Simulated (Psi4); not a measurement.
# HSE06/def2-TZVP (core potential) run of SnSe (SMILES [Se][Sn])

What is the energy change on altering one bond length of SnSe at HSE06/def2-TZVP (core potential)? 

Program for the calculation: Psi4 1.11.

6 further runs of the same task are left out: 4 that didn't finish, 2 set aside as unsound or not needed.

### Step 1. Starting point

SnSe: 2 atoms, total charge 0, spin state singlet. As SMILES, `[Se][Sn]`. The shape is that of a PBE0-D4/def2-TZVP optimisation.

Bond lengths: Se1–Sn2 2.325 Å.

### Step 2. A single-point energy at HSE06/def2-TZVP (core potential)

File sesn.dat:

```
memory 2200 mb

molecule {
  0 1
  Se
  Sn 1 R2

  R2 = 2.32528
  units angstrom
  symmetry c1
}

set basis def2-TZVP
set puream true
set e_convergence 1e-09
set d_convergence 1e-08
set scf_type pk
set dft_radial_points 99
set dft_spherical_points 590

E, wfn = energy("hse06", return_wfn=True)
oeprop(wfn, "QUADRUPOLE", "DIPOLE", "WIBERG_LOWDIN_INDICES")
print_variables()
```

Command:

```console
psi4 -i sesn.dat -o sesn.out -n 1
```

sesn.out:

```text
[...]
    !!!  WARNING: ECP capability is in beta. Please check occupations closely.  !!!
[...]
  Running in c1 symmetry.
[...]
  Nuclear repulsion =  170.226619409774344
[...]
  Multiplicity = 1
[...]
  Nalpha       = 28
  Nbeta        = 28
[...]
    Number of basis functions: 98
[...]
 WARNING: Atomic UHF is not converging! Try casting from a smaller basis or call Rob at CCMST.
   -------------------------
[...]
   @RKS iter   1: -2614.61698296627628   -2.67972e+00   2.29967e-02 ADIIS/DIIS
[...]
   @RKS iter  13: -2615.61960086423096   -8.18545e-12   4.70764e-09 DIIS
[...]
    Orbital Energies [Eh]
    ---------------------
    Doubly Occupied:
       1A   -454.249135     2A    -58.186954     3A    -52.188637
       4A    -52.188637     5A    -52.188482     6A     -7.858339
       7A     -5.777798     8A     -5.777567     9A     -5.777567
      10A     -5.150925    11A     -3.485069    12A     -3.485069
      13A     -3.476029    14A     -2.100738    15A     -2.100083
      16A     -2.100083    17A     -2.099811    18A     -2.099811
      19A     -1.048656    20A     -1.048656    21A     -1.043974
      22A     -1.041306    23A     -1.041306    24A     -0.655134
      25A     -0.427937    26A     -0.252831    27A     -0.246067
      28A     -0.246067
[...]
  @RKS Final Energy: -2615.61960086423096
   => Energetics <=
    Nuclear Repulsion Energy =            170.2266194097743437
    One-Electron Energy =               -4060.6187738791822994
    Two-Electron Energy =                1354.9233946985730199
    DFT Exchange-Correlation Energy =     -80.1508410933962239
    Empirical Dispersion Energy =           0.0000000000000000
    VV10 Nonlocal Energy =                  0.0000000000000000
    Total Energy =                      -2615.6196008642314155
[...]
 Multipole Moments:
 ------------------------------------------------------------------------------------
     Multipole            Electronic (a.u.)      Nuclear  (a.u.)        Total (a.u.)
 ------------------------------------------------------------------------------------
 L = 1.  Multiply by 2.5417464519 to convert [e a0] to [Debye]
 Dipole X            :         -0.0000001            0.0000000           -0.0000001
 Dipole Y            :         -0.0000001            0.0000000           -0.0000001
 Dipole Z            :         52.1921688          -50.9855577            1.2066111
 Magnitude           :                                                    1.2066111
 L = 2.  Multiply by 1.3450342976 to convert [e a0^2] to [Debye ang]
 Quadrupole XX       :        -31.2388171            0.0000000          -31.2388171
 Quadrupole XY       :          0.0000000            0.0000000            0.0000000
[...]
```

It took 38 s on 1 thread of Intel Xeon at 2.50GHz (Skylake/Cascade Lake), shared host; peak memory 0.74 GiB.

### Step 3. The distorted shape: energy and gradient at HSE06/def2-TZVP (core potential)

File job.inp:

```
memory 2200 MB

molecule {
  Se     0.000000     0.000000    -0.342290
  Sn     0.000000     0.000000     2.331810
  units angstrom
  symmetry c1
}

set basis def2-TZVP
set puream true
set e_convergence 1e-09
set d_convergence 1e-08
set scf_type pk
set dft_radial_points 99
set dft_spherical_points 590

gradient("hse06")
```

Command:

```console
psi4 -i job.inp -o job.out -n 1
```

job.out:

```text
[...]
    !!!  WARNING: ECP capability is in beta. Please check occupations closely.  !!!
[...]
  Running in c1 symmetry.
[...]
  Nuclear repulsion =  148.021597390209791
[...]
  Multiplicity = 1
[...]
  Nalpha       = 28
  Nbeta        = 28
[...]
    Number of basis functions: 98
[...]
 WARNING: Atomic UHF is not converging! Try casting from a smaller basis or call Rob at CCMST.
   -------------------------
[...]
   @RKS iter   1: -2614.57839934490630   -2.69206e+00   2.28366e-02 DIIS/ADIIS
[...]
   @RKS iter  14: -2615.59119510373466   -2.50111e-11   8.68860e-09 DIIS
[...]
    Orbital Energies [Eh]
    ---------------------
    Doubly Occupied:
       1A   -454.246568     2A    -58.182767     3A    -52.184919
       4A    -52.184405     5A    -52.184405     6A     -7.852719
       7A     -5.772873     8A     -5.771414     9A     -5.771414
      10A     -5.170722    11A     -3.504535    12A     -3.504535
      13A     -3.495686    14A     -2.095098    15A     -2.094510
      16A     -2.094510    17A     -2.093247    18A     -2.093245
      19A     -1.067596    20A     -1.067596    21A     -1.059676
      22A     -1.059676    23A     -1.058280    24A     -0.623104
      25A     -0.441192    26A     -0.248937    27A     -0.222879
      28A     -0.222879
[...]
  @RKS Final Energy: -2615.59119510373466
   => Energetics <=
    Nuclear Repulsion Energy =            148.0215973902097915
    One-Electron Energy =               -4016.1440418274978583
    Two-Electron Energy =                1332.6147676867540213
    DFT Exchange-Correlation Energy =     -80.0835183532006596
    Empirical Dispersion Energy =           0.0000000000000000
    VV10 Nonlocal Energy =                  0.0000000000000000
    Total Energy =                      -2615.5911951037346626
[...]
 Multipole Moments:
 ------------------------------------------------------------------------------------
     Multipole            Electronic (a.u.)      Nuclear  (a.u.)        Total (a.u.)
 ------------------------------------------------------------------------------------
 L = 1.  Multiply by 2.5417464519 to convert [e a0] to [Debye]
 Dipole X            :          0.0000000            0.0000000            0.0000000
 Dipole Y            :          0.0000000            0.0000000            0.0000000
 Dipole Z            :         60.4054326          -58.6340053            1.7714272
 Magnitude           :                                                    1.7714272
[...]
  -Total Gradient:
     Atom            X                  Y                   Z
    ------   -----------------  -----------------  -----------------
       1       -0.000000000007    -0.000000000165    -0.069746059626
       2       -0.000000000337     0.000000000049     0.069733568051
[...]
```

Run time: 84 s. Hardware: 1 thread of Intel Xeon at 2.50GHz (Skylake/Cascade Lake), shared host; peak memory 0.74 GiB.

### Step 4. What came out

Level: HSE06/def2-TZVP (core potential).

| quantity | value |
| --- | --- |
| first shape: total energy | -2615.61960 Eh |
| first shape: dipole moment | 3.07 D |
| first shape: HOMO energy | -6.70 eV |
| first shape: LUMO energy | -2.95 eV |
| first shape: HOMO–LUMO gap | 3.75 eV |
| distorted shape: total energy | -2615.59120 Eh |
| distorted shape: dipole moment | 4.50 D |
| distorted shape: HOMO energy | -6.06 eV |
| distorted shape: LUMO energy | -3.53 eV |
| distorted shape: HOMO–LUMO gap | 2.53 eV |
| distorted shape: largest force on an atom | 3.586 eV/Å |
| energy change with the Se1–Sn2 bond stretched from 2.325 to 2.674 Å | 0.773 eV |

What this shows: With the Se1–Sn2 bond stretched from 2.325 to 2.674 Å the energy rises by 0.77 eV (17.8 kcal/mol). The first shape isn't relaxed at this level, so the change isn't measured from a minimum.
